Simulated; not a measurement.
# CdH: one candidate of a structure search, part 2 of 4

The task: take a trial cell of CdH to zero force and stress, then test the end with a random kick.

DFT PBE, scalar-relativistic, plane waves, PAW.

### Step 4. Full relaxation

The end of the coarse run is made exact in the group found at a tolerance of 0.06 Å and reduced to its primitive cell.

Input file input.yaml:

```yaml
crystal:
  lattice:
    - [1.6758267225, -2.5423267887, 0.0]
    - [1.6758267225, 2.5423267887, 0.0]
    - [0.0, 0.0, 3.7244466376]
  atoms:
    - { symbol: Cd, position: [0.5, 0.5, 0.5] }
    - { symbol: H, position: [0.5, 0.5, 0.0] }
basis:
  ecutwfc: 420
kpoints:
  mp_grid: { grid: [20, 20, 16] }
hamiltonian:
  xc: pbe
scf:
  occupations: { method: gaussian, width: 0.1 }
output:
  forces: true
  stress: true
  eigenvalues: true
relax:
  adjacent_minimum: "off"
  f_tol: 0.01
  max_steps: 80
  cell: { stress_tol: 0.05 }
```

Command:

```
> dft run input.yaml --threads 1 --pin off --max-ram 2560MiB --backend cpu --events-out ev --progress --plain --runs-dir out
```

The program printed:

```text
Warning: RAYON_NUM_THREADS=1 ignored (pool sized by the plan → 1); use --threads N
Engine: dft, aarch64-unknown-linux-gnu
Pseudopotentials: kind: paw
Pseudopotential: Cd, paw, valence charge 20, recommended cutoff 420 eV (normal), Cd.paw
Pseudopotential: H, paw, valence charge 1, recommended cutoff 420 eV (normal), H.paw
Functional definition: PBE
  parameter kappa = 0.804
  parameter beta = 0.06672455060314922
  exchange = pbe_x(kappa = kappa, mu = beta*pi^2/3)
  correlation = pbe_c(beta = beta)
Crystal: 2 atoms, lattice volume = 31.736 Å³
Basis set: ecut = 420 eV, 621 PW (Γ), exchange–correlation on 48×48×50 points (8 copies of the dense FFT grid, shifted against one another)
Bands: 15, of which v1, the nominal top of the filled ones, is band 11 counted from 1 (10 counted from 0)
Symmetry: 8 space group operations
Space group: Cmmm (ITA 65), of the structure as read, at distance tolerance 3.2e-5 Å
k-points: 999 of 6400
Non-local potential: Cd, projectors of the file, l = 0: 3, l = 1: 2, l = 2: 2, l = 3: 1
Non-local potential: H, projectors of the file, l = 0: 2, l = 1: 1
PAW form: soft (Blöchl's): semilocal exchange-correlation on the pseudo side does not see the compensation charge
PAW one-centre angular grid: Cd, 590 points (default); XC on 64 Gauss nodes
PAW one-centre angular grid: H, 110 points (default); XC on 64 Gauss nodes
Initial density: superposition of atomic densities (neutral atoms: chi_scale 0, normalization atom), corrected by the library's trained network
Initial wavefunctions: pseudopotential atomic-orbital guess
Functional: x = pbe(κ = 0.804, μ = 0.2195149727645171), c = pbe(β = 0.06672455060314922)
SCF iter   1: F=—  HF=-8269.627468 eV  |F-HF|=—  |Δ(HF+E_count)|=         —  Δρ=3.77e-3  dr2=3.96e-3  ethr=1.77e-3  ⟨swp⟩=5.6  Hψ=74197  notcnv=0
preconditioner: auto → LDOS  [metal: Δε(μ)=0.005 eV  Ē_g=15.055 eV  σ=0.100 eV  W_gap=0.03  n_scr=8 (ndim 8)  ℏωp=23.8 eV  f_vac=0.078  D(μ)=0.54/eV (n_scr^D=2)  β→1.0]
SCF iter   2: F=—  HF=-8269.629644 eV  |F-HF|=—  |Δ(HF+E_count)|=   2.18e-3  Δρ=3.75e-3  dr2=3.16e-3  ethr=1.88e-5  ⟨swp⟩=2.3  Hψ=35900  notcnv=0  defer=346
SCF iter   3: F=—  HF=-8269.628644 eV  |F-HF|=—  |Δ(HF+E_count)|=   1.00e-3  Δρ=9.96e-4  dr2=2.62e-4  ethr=1.51e-5  ⟨swp⟩=2.2  Hψ=23697  notcnv=0  defer=346
SCF iter   4: F=—  HF=-8269.628633 eV  |F-HF|=—  |Δ(HF+E_count)|=   1.13e-5  Δρ=1.40e-4  dr2=6.97e-6  ethr=1.25e-6  ⟨swp⟩=2.0  Hψ=20877  notcnv=0  defer=346
SCF iter   5: F=—  HF=-8269.628640 eV  |F-HF|=—  |Δ(HF+E_count)|=   6.87e-6  Δρ=2.05e-5  dr2=1.42e-7  ethr=3.32e-8  ⟨swp⟩=2.1  Hψ=19581  notcnv=0  defer=346
SCF iter   6: F=-8269.628640 eV  HF=-8269.628640 eV  |F-HF|=1.39e-9  |Δ(HF+E_count)|=   4.32e-8  Δρ=2.62e-6  dr2=1.94e-9  ethr=4.76e-10  ⟨swp⟩=6.1  Hψ=62987  notcnv=0
SCF 1 converged in 6 iterations: F = -8269.628640 eV  dr2 = 1.94e-9
relax step   1: F+E_penalty+E_count = -8269.62864012 eV  Δ(F+E_penalty+E_count) = +0.000e0 eV  max|allowed force component| = 1.262e-29 eV/Å  Δτ_max = 0.0000 Å  P = +0.504 GPa  Ω = 31.736 Å³  (6 SCF iters, dr2 threshold 1.00e-7 eV, accepted)
Crystal: 2 atoms, lattice volume = 31.666 Å³
Initial density: handed on by an earlier stage of this run
Initial wavefunctions: those handed on with the density
iter 1 solved again at ethr=1.26e-6 eV; its pass at ethr=3.10e-3 eV (dr2=2.64e-4 eV) is discarded
SCF iter   1: F=—  HF=-8269.636607 eV  |F-HF|=—  |Δ(HF+E_count)|=         —  Δρ=1.16e-3  dr2=2.53e-4  ethr=1.26e-6  ⟨swp⟩=2.2  Hψ=107238  notcnv=0
preconditioner: auto → LDOS  [metal: Δε(μ)=0.002 eV  Ē_g=15.091 eV  σ=0.100 eV  W_gap=0.01  n_scr=8 (ndim 8)  ℏωp=23.8 eV  f_vac=0.057  D(μ)=0.59/eV (n_scr^D=2)  β→1.0]
SCF iter   2: F=—  HF=-8269.636599 eV  |F-HF|=—  |Δ(HF+E_count)|=   7.84e-6  Δρ=2.78e-4  dr2=1.63e-5  ethr=1.21e-6  ⟨swp⟩=2.1  Hψ=17637  notcnv=0
SCF iter   3: F=—  HF=-8269.636582 eV  |F-HF|=—  |Δ(HF+E_count)|=   1.66e-5  Δρ=2.77e-4  dr2=1.71e-5  ethr=7.78e-8  ⟨swp⟩=2.0  Hψ=25498  notcnv=0
SCF iter   4: F=—  HF=-8269.636576 eV  |F-HF|=—  |Δ(HF+E_count)|=   5.97e-6  Δρ=4.22e-5  dr2=3.73e-7  ethr=7.78e-8  ⟨swp⟩=2.4  Hψ=24872  notcnv=0
SCF iter   5: F=-8269.636576 eV  HF=-8269.636576 eV  |F-HF|=1.29e-9  |Δ(HF+E_count)|=   1.30e-7  Δρ=3.38e-6  dr2=2.31e-9  ethr=9.52e-10  ⟨swp⟩=5.0  Hψ=67340  notcnv=0
SCF 2 converged in 5 iterations: F = -8269.636576 eV  dr2 = 2.31e-9
relax step   2: F+E_penalty+E_count = -8269.63657615 eV  Δ(F+E_penalty+E_count) = -7.936e-3 eV  max|allowed force component| = 1.242e-29 eV/Å  Δτ_max = 0.0000 Å  P = -0.041 GPa  Ω = 31.666 Å³  energy of the carried Pulay correction = +1.967e-5 eV  (5 SCF iters, dr2 threshold 2.00e-7 eV, accepted)
Crystal: 2 atoms, lattice volume = 31.234 Å³
Basis set: ecut = 420 eV, 605 PW (Γ), exchange–correlation on 48×48×50 points (8 copies of the dense FFT grid, shifted against one another)
iter 1 solved again at ethr=2.78e-6 eV; its pass at ethr=3.10e-3 eV (dr2=5.84e-4 eV) is discarded
SCF iter   1: F=—  HF=-8269.643925 eV  |F-HF|=—  |Δ(HF+E_count)|=         —  Δρ=1.53e-3  dr2=4.90e-4  ethr=2.78e-6  ⟨swp⟩=2.0  Hψ=112630  notcnv=0
preconditioner: auto → LDOS  [metal: Δε(μ)=0.001 eV  Ē_g=15.146 eV  σ=0.100 eV  W_gap=0.00  n_scr=8 (ndim 8)  ℏωp=24.0 eV  f_vac=0.053  D(μ)=0.61/eV (n_scr^D=2)  β→1.0]
SCF iter   2: F=—  HF=-8269.644061 eV  |F-HF|=—  |Δ(HF+E_count)|=   1.36e-4  Δρ=9.50e-4  dr2=1.96e-4  ethr=2.33e-6  ⟨swp⟩=2.3  Hψ=24436  notcnv=0
SCF iter   3: F=—  HF=-8269.644004 eV  |F-HF|=—  |Δ(HF+E_count)|=   5.77e-5  Δρ=5.06e-4  dr2=5.72e-5  ethr=9.31e-7  ⟨swp⟩=2.0  Hψ=24650  notcnv=0
SCF iter   4: F=—  HF=-8269.643989 eV  |F-HF|=—  |Δ(HF+E_count)|=   1.48e-5  Δρ=1.70e-4  dr2=6.70e-6  ethr=2.72e-7  ⟨swp⟩=2.3  Hψ=21218  notcnv=0
SCF iter   5: F=—  HF=-8269.643987 eV  |F-HF|=—  |Δ(HF+E_count)|=   1.69e-6  Δρ=3.54e-5  dr2=2.92e-7  ethr=3.19e-8  ⟨swp⟩=2.1  Hψ=20747  notcnv=0
SCF iter   6: F=-8269.643987 eV  HF=-8269.643987 eV  |F-HF|=2.04e-9  |Δ(HF+E_count)|=   6.50e-8  Δρ=3.57e-6  dr2=2.85e-9  ethr=9.52e-10  ⟨swp⟩=5.0  Hψ=68637  notcnv=0
SCF 3 converged in 6 iterations: F = -8269.643987 eV  dr2 = 2.85e-9
relax step   3: F+E_penalty+E_count = -8269.64398704 eV  Δ(F+E_penalty+E_count) = -7.411e-3 eV  max|allowed force component| = 2.564e-29 eV/Å  Δτ_max = 0.0000 Å  P = -0.248 GPa  Ω = 31.234 Å³  energy of the carried Pulay correction = +2.852e-4 eV  (6 SCF iters, dr2 threshold 2.00e-7 eV, accepted)
Crystal: 2 atoms, lattice volume = 31.288 Å³
Basis set: ecut = 420 eV, 601 PW (Γ), exchange–correlation on 48×48×50 points (8 copies of the dense FFT grid, shifted against one another)
iter 1 solved again at ethr=6.50e-7 eV; its pass at ethr=3.10e-3 eV (dr2=1.36e-4 eV) is discarded
SCF iter   1: F=—  HF=-8269.646365 eV  |F-HF|=—  |Δ(HF+E_count)|=         —  Δρ=8.37e-4  dr2=1.34e-4  ethr=6.50e-7  ⟨swp⟩=2.5  Hψ=109527  notcnv=0
preconditioner: auto → LDOS  [metal: Δε(μ)=0.001 eV  Ē_g=15.143 eV  σ=0.100 eV  W_gap=0.01  n_scr=8 (ndim 8)  ℏωp=23.9 eV  f_vac=0.052  D(μ)=0.59/eV (n_scr^D=2)  β→1.0]
SCF iter   2: F=—  HF=-8269.646337 eV  |F-HF|=—  |Δ(HF+E_count)|=   2.73e-5  Δρ=1.84e-4  dr2=6.85e-6  ethr=6.40e-7  ⟨swp⟩=1.7  Hψ=16345  notcnv=0
SCF iter   3: F=—  HF=-8269.646339 eV  |F-HF|=—  |Δ(HF+E_count)|=   2.01e-6  Δρ=1.32e-4  dr2=3.84e-6  ethr=3.26e-8  ⟨swp⟩=2.1  Hψ=23716  notcnv=0
SCF iter   4: F=-8269.646338 eV  HF=-8269.646338 eV  |F-HF|=1.24e-7  |Δ(HF+E_count)|=   1.32e-6  Δρ=3.10e-5  dr2=1.97e-7  ethr=9.52e-10  ⟨swp⟩=3.9  Hψ=82104  notcnv=0
SCF 4 converged in 4 iterations: F = -8269.646338 eV  dr2 = 1.97e-7
relax step   4: F+E_penalty+E_count = -8269.64633785 eV  Δ(F+E_penalty+E_count) = -2.351e-3 eV  max|allowed force component| = 2.728e-28 eV/Å  Δτ_max = 0.0000 Å  P = -0.017 GPa  Ω = 31.288 Å³  energy of the carried Pulay correction = +2.774e-4 eV  (4 SCF iters, dr2 threshold 2.00e-7 eV, accepted)
Basis set: ecut = 420 eV, 601 PW (Γ), exchange–correlation on 48×48×54 points (8 copies of the dense FFT grid, shifted against one another)
Initial wavefunctions: pseudopotential atomic-orbital guess (no wavefunctions were taken with the density)
iter 1 solved again at ethr=1.33e-8 eV; its pass at ethr=3.10e-3 eV (dr2=2.80e-6 eV) is discarded
SCF iter   1: F=—  HF=-8269.646294 eV  |F-HF|=—  |Δ(HF+E_count)|=         —  Δρ=2.39e-4  dr2=1.74e-6  ethr=1.33e-8  ⟨swp⟩=3.3  Hψ=114690  notcnv=0
preconditioner: auto → LDOS  [metal: Δε(μ)=0.002 eV  Ē_g=15.146 eV  σ=0.100 eV  W_gap=0.01  n_scr=8 (ndim 8)  ℏωp=23.9 eV  f_vac=0.049  D(μ)=0.59/eV (n_scr^D=2)  β→1.0]
SCF iter   2: F=—  HF=-8269.646424 eV  |F-HF|=—  |Δ(HF+E_count)|=   1.29e-4  Δρ=5.85e-5  dr2=7.27e-7  ethr=8.29e-9  ⟨swp⟩=2.0  Hψ=24953  notcnv=0
SCF iter   3: F=—  HF=-8269.646423 eV  |F-HF|=—  |Δ(HF+E_count)|=   3.37e-7  Δρ=3.20e-5  dr2=2.12e-7  ethr=3.46e-9  ⟨swp⟩=2.0  Hψ=25310  notcnv=0
SCF iter   4: F=—  HF=-8269.646423 eV  |F-HF|=—  |Δ(HF+E_count)|=   7.67e-8  Δρ=1.02e-5  dr2=2.14e-8  ethr=1.01e-9  ⟨swp⟩=2.1  Hψ=20322  notcnv=0
SCF iter   5: F=—  HF=-8269.646423 eV  |F-HF|=—  |Δ(HF+E_count)|=   7.09e-9  Δρ=1.76e-6  dr2=6.32e-10  ethr=1.02e-10  ⟨swp⟩=2.0  Hψ=20305  notcnv=0
SCF iter   6: F=-8269.646423 eV  HF=-8269.646423 eV  |F-HF|=1.82e-12  |Δ(HF+E_count)|=  2.60e-10  Δρ=1.58e-7  dr2=5.03e-12  ethr=1.00e-12  ⟨swp⟩=3.8  Hψ=62726  notcnv=0
SCF 5 converged in 6 iterations: F = -8269.646423 eV  dr2 = 5.03e-12
relax step   5: F+E_penalty+E_count = -8269.64642347 eV  Δ(F+E_penalty+E_count) = -8.562e-5 eV  max|allowed force component| = 2.983e-28 eV/Å  Δτ_max = 0.0000 Å  P = -0.026 GPa  Ω = 31.288 Å³  stress off target by 6.55e-2 GPa  SCF on the basis re-selected at this cell (its energy is not comparable with the rows above)  (6 SCF iters)
basis re-selected at this cell: Δ(F+E_penalty+E_count) = -8.562e-5 eV, ΔP = -0.009 GPa vs the last step (what re-selecting the basis moved, of the pressure what is left beyond the Pulay correction that the steps carried, after the strain that the cell walked since its last selection, with what the two solves' SCF thresholds leave and, on support functions, any second-order correction that the steps lacked; it is no measure of the basis error at this ecutwfc). The dense FFT grid was sized anew with the basis: this SCF ran on 24×24×27 points, the steps before it on 24×24×25, so part of this shift can come from that change (see relax.cell in the input reference). This SCF's stress stands 6.55e-2 GPa from its target on what of the cell is left free (relax.cell.stress_tol is 5.00e-2 GPa) and its largest allowed force component is 2.98e-28 eV/Å (relax.f_tol is 1.00e-2 eV/Å): not within both, so this SCF does not close the relaxation
Crystal: 2 atoms, lattice volume = 31.260 Å³
iter 1 solved again at ethr=1.59e-8 eV; its pass at ethr=3.10e-3 eV (dr2=3.33e-6 eV) is discarded
SCF iter   1: F=—  HF=-8269.646456 eV  |F-HF|=—  |Δ(HF+E_count)|=         —  Δρ=6.02e-5  dr2=1.09e-6  ethr=1.59e-8  ⟨swp⟩=2.0  Hψ=94175  notcnv=0
preconditioner: auto → LDOS  [metal: Δε(μ)=0.001 eV  Ē_g=15.150 eV  σ=0.100 eV  W_gap=0.01  n_scr=8 (ndim 8)  ℏωp=23.9 eV  f_vac=0.048  D(μ)=0.59/eV (n_scr^D=2)  β→1.0]
SCF iter   2: F=—  HF=-8269.646449 eV  |F-HF|=—  |Δ(HF+E_count)|=   6.74e-6  Δρ=6.94e-5  dr2=1.07e-6  ethr=5.17e-9  ⟨swp⟩=2.0  Hψ=25502  notcnv=0
SCF iter   3: F=—  HF=-8269.646449 eV  |F-HF|=—  |Δ(HF+E_count)|=   3.47e-7  Δρ=1.42e-5  dr2=4.34e-8  ethr=5.07e-9  ⟨swp⟩=2.3  Hψ=23973  notcnv=0
SCF iter   4: F=-8269.646449 eV  HF=-8269.646449 eV  |F-HF|=1.35e-10  |Δ(HF+E_count)|=   1.44e-8  Δρ=1.19e-6  dr2=3.63e-10  ethr=5.11e-11  ⟨swp⟩=4.1  Hψ=48962  notcnv=0
SCF 6 converged in 4 iterations: F = -8269.646449 eV  dr2 = 3.63e-10
relax step   6: F+E_penalty+E_count = -8269.64644870 eV  Δ(F+E_penalty+E_count) = -2.522e-5 eV  max|allowed force component| = 6.311e-30 eV/Å  Δτ_max = 0.0000 Å  P = +0.001 GPa  Ω = 31.260 Å³  energy of the carried Pulay correction = +1.774e-5 eV  (4 SCF iters, dr2 threshold 1.07e-8 eV, accepted)
iter 1 solved again at ethr=7.39e-9 eV; its pass at ethr=3.10e-3 eV (dr2=1.55e-6 eV) is discarded
SCF iter   1: F=—  HF=-8269.646436 eV  |F-HF|=—  |Δ(HF+E_count)|=         —  Δρ=4.34e-6  dr2=9.77e-10  ethr=7.39e-9  ⟨swp⟩=3.7  Hψ=116253  notcnv=0
preconditioner: auto → LDOS  [metal: Δε(μ)=0.002 eV  Ē_g=15.151 eV  σ=0.100 eV  W_gap=0.01  n_scr=8 (ndim 8)  ℏωp=23.9 eV  f_vac=0.048  D(μ)=0.59/eV (n_scr^D=2)  β→1.0]
SCF iter   2: F=—  HF=-8269.646430 eV  |F-HF|=—  |Δ(HF+E_count)|=   6.86e-6  Δρ=1.01e-6  dr2=8.26e-11  ethr=4.65e-12  ⟨swp⟩=2.1  Hψ=25692  notcnv=0
SCF iter   3: F=-8269.646430 eV  HF=-8269.646430 eV  |F-HF|=0.00e0  |Δ(HF+E_count)|=  1.55e-10  Δρ=2.61e-7  dr2=9.06e-12  ethr=1.00e-12  ⟨swp⟩=5.8  Hψ=63986  notcnv=0
SCF 7 converged in 3 iterations: F = -8269.646430 eV  dr2 = 9.06e-12
relax step   7: F+E_penalty+E_count = -8269.64642961 eV  Δ(F+E_penalty+E_count) = +1.909e-5 eV  max|allowed force component| = 6.311e-30 eV/Å  Δτ_max = 0.0000 Å  P = +0.001 GPa  Ω = 31.260 Å³  stress off target by 4.88e-3 GPa  SCF on the basis re-selected at this cell (its energy is not comparable with the rows above)  (3 SCF iters)
basis re-selected at this cell: Δ(F+E_penalty+E_count) = +1.909e-5 eV, ΔP = +0.000 GPa vs the last step (what re-selecting the basis moved, of the pressure what is left beyond the Pulay correction that the steps carried, after the strain that the cell walked since its last selection, with what the two solves' SCF thresholds leave and, on support functions, any second-order correction that the steps lacked; it is no measure of the basis error at this ecutwfc). This SCF's stress stands 4.88e-3 GPa from its target on what of the cell is left free (relax.cell.stress_tol is 5.00e-2 GPa) and its largest allowed force component is 6.31e-30 eV/Å (relax.f_tol is 1.00e-2 eV/Å): within both
SCF converged after 3 iterations
Free energy (F): -8269.646430 eV
Harris-Foulkes:  -8269.646430 eV  (|F-HF|=0.00e0)
Internal energy: -8269.643487 eV  (E = F + TS)
E sigma→0 (E₀):  -8269.644958 eV
Entropy (-TS):   -0.002943 eV (-1.471 meV/atom)
Fermi energy:    9.220944 eV
--- Per-component energies (eV) ---
  E_band       = -494.558311
  E_kinetic    = 517.089863
  E_local      = -3610.294748  (includes V_loc(G=0)·N_el)
  E_nonlocal   = 33.095649
  E_hartree    = 1668.316191
  E_xc         = -185.591960
  E_vxc        = -233.092845  (∫ρ·V_xc dr)
  E_paw        = -4081.979731  (= ΣΔE_a)
  E_vpaw       = -537.987671  (= ΣTr[D̂ρ^β])
  E_aug_tail   = -0.001093  (compensation charges beyond the density's cutoff)
  E_ewald      = -2610.277657
  E_smearing   = -0.002943  (= −TS)
  E_closure    = -0.000000  (closes the sum)
  Σ components = -8269.646430   (vs F -8269.646430, Δ=0.00e0)
--- Forces (eV/Å), atoms counted from 1 ---
  atom   1  Cd    -0.00000000     0.00000000     0.00000000
  atom   2  H      0.00000000     0.00000000     0.00000000
  max |Σ_I F_I| component: 1.26e-29 eV/Å
--- Stress (GPa, compression-positive) ---
        0.004877       0.000000       0.000000
        0.000000      -0.002983       0.000000
        0.000000       0.000000       0.001993
  P = ⅓ Tr σ = 0.0013 GPa (0.013 kbar)
--- Band table (eV; the first three rows and the last of 999) ---
  k-point 0: bands = ["-93.6412", "-54.6848", "-54.6848", "-54.6574", "-0.6662", "0.3071", "0.3081", "0.8614", "0.8615", "1.0541", "12.6610", "12.8859", "22.1644", "22.5411", "22.5451"]
  k-point 1: bands = ["-93.6412", "-54.6848", "-54.6848", "-54.6575", "-0.6382", "0.3074", "0.3084", "0.8592", "0.8594", "1.0826", "11.4604", "14.0780", "22.1808", "22.6007", "22.6048"]
  k-point 2: bands = ["-93.6412", "-54.6848", "-54.6848", "-54.6577", "-0.5596", "0.3084", "0.3093", "0.8531", "0.8533", "1.1729", "10.1797", "15.3110", "22.2649", "22.7788", "22.7829"]
  k-point 998: bands = ["-93.6390", "-54.7158", "-54.6930", "-54.6562", "-0.1850", "0.1649", "0.6797", "0.7917", "1.1088", "5.8117", "9.4902", "10.2012", "14.4170", "19.5589", "20.0321"]
--- Relaxed structure (5 steps of the walk, 5 accepted, 2 SCFs on fresh bases) ---
  F+E_penalty+E_count = -8269.64642961 eV   max|allowed force component| = 6.311e-30 eV/Å   (the final SCF, on the basis selected at the relaxed cell)
  cell:  # Å, volume = 31.2597 Å³
    - [1.5476099505261076, -2.6811374338622547, 0.0]
    - [1.5476099505261076, 2.6811374338622547, 0.0]
    - [0.0, 0.0, 3.766814713938641]
  atoms:
    - { symbol: Cd, position: [0.5, 0.5, 0.5] }
    - { symbol: H, position: [0.5, 0.5, 0.0] }
```

Wall time 4.1 min (1 thread of Arm Neoverse V1, shared host); peak memory 0.69 GiB.

Step by step:

```csv
step,E - E(step 1) (eV/cell),largest force component (eV/Å),pressure (GPa),volume (Å³)
1,0.0000,0.0000,0.50,31.74
2,-0.0079,0.0000,-0.04,31.67
3,-0.0153,0.0000,-0.25,31.23
4,-0.0177,0.0000,-0.02,31.29
5,-0.0178,0.0000,-0.03,31.29
6,-0.0178,0.0000,0.00,31.26
7,-0.0178,0.0000,0.00,31.26
```

Step 1 is the start. Steps 5, 7 each repeat the geometry before them on a plane-wave basis chosen anew, so the energy can jump there without any move.

Lengths and angles in the start's conventional setting:

|  | before | after | change |
| --- | --- | --- | --- |
| a (Å) | 3.352 | 3.095 | -7.7 % |
| b (Å) | 5.085 | 5.362 | +5.5 % |
| c (Å) | 3.724 | 3.767 | +1.1 % |
| volume (Å³/atom) | 15.87 | 15.63 | -1.5 % |
| shortest distance (Å) | 1.862 | 1.883 | +1.1 % |
| space group (0.01 Å) | Cmmm | P6/mmm | changed |

### Step 5. Kick test: the unmoved cell on a coarse mesh

Input file input.yaml:

```yaml
crystal:
  lattice:
    - [1.5476099505, 2.6811374339, 0.0]
    - [0.0, 0.0, 3.7668147139]
    - [4.6428298516, -2.6811374339, 0.0]
  atoms:
    - { symbol: Cd, position: [0.25, 0.5, 0.25] }
    - { symbol: Cd, position: [0.75, 0.5, 0.75] }
    - { symbol: H, position: [0.25, 0.0, 0.25] }
    - { symbol: H, position: [0.75, 0.0, 0.75] }
basis:
  ecutwfc: 420
kpoints:
  mp_grid: { grid: [8, 6, 4] }
hamiltonian:
  xc: pbe
scf:
  occupations: { method: gaussian, width: 0.2 }
  lower_state_search: "off"
output:
  forces: true
  stress: true
  eigenvalues: true
```

Command:

```
> dft run input.yaml --threads 1 --pin off --max-ram 2560MiB --backend cpu --events-out ev --progress --plain --runs-dir out
```

The program printed, cut to the lines that bear on the results:

```text
Warning: RAYON_NUM_THREADS=1 ignored (pool sized by the plan → 1); use --threads N
[...]
[... 4 set-up lines as earlier in the session ...]
[...]
Crystal: 4 atoms, lattice volume = 62.519 Å³
[...]
  atom   1  Cd     0.00000000     0.00000000     0.00000000
  atom   2  Cd     0.00000000     0.00000000     0.00000000
  atom   3  H      0.00000000     0.00000000     0.00000000
  atom   4  H      0.00000000     0.00000000     0.00000000
[...]
--- Stress (GPa, compression-positive) ---
        0.344618       0.553317       0.000000
        0.553317       0.978118       0.000000
        0.000000       0.000000      -2.150452
  P = ⅓ Tr σ = -0.2759 GPa (-2.759 kbar)
--- Band table (eV; the first three rows and the last of 72) ---
[... band rows left out ...]
[...]
```

Run time: 7.2 s. Hardware: 1 thread of Arm Neoverse V1, shared host; peak memory 0.35 GiB.

The cell holds 4 atoms, 2 times the relaxed one.

(Part 2 of 4 ends here.)
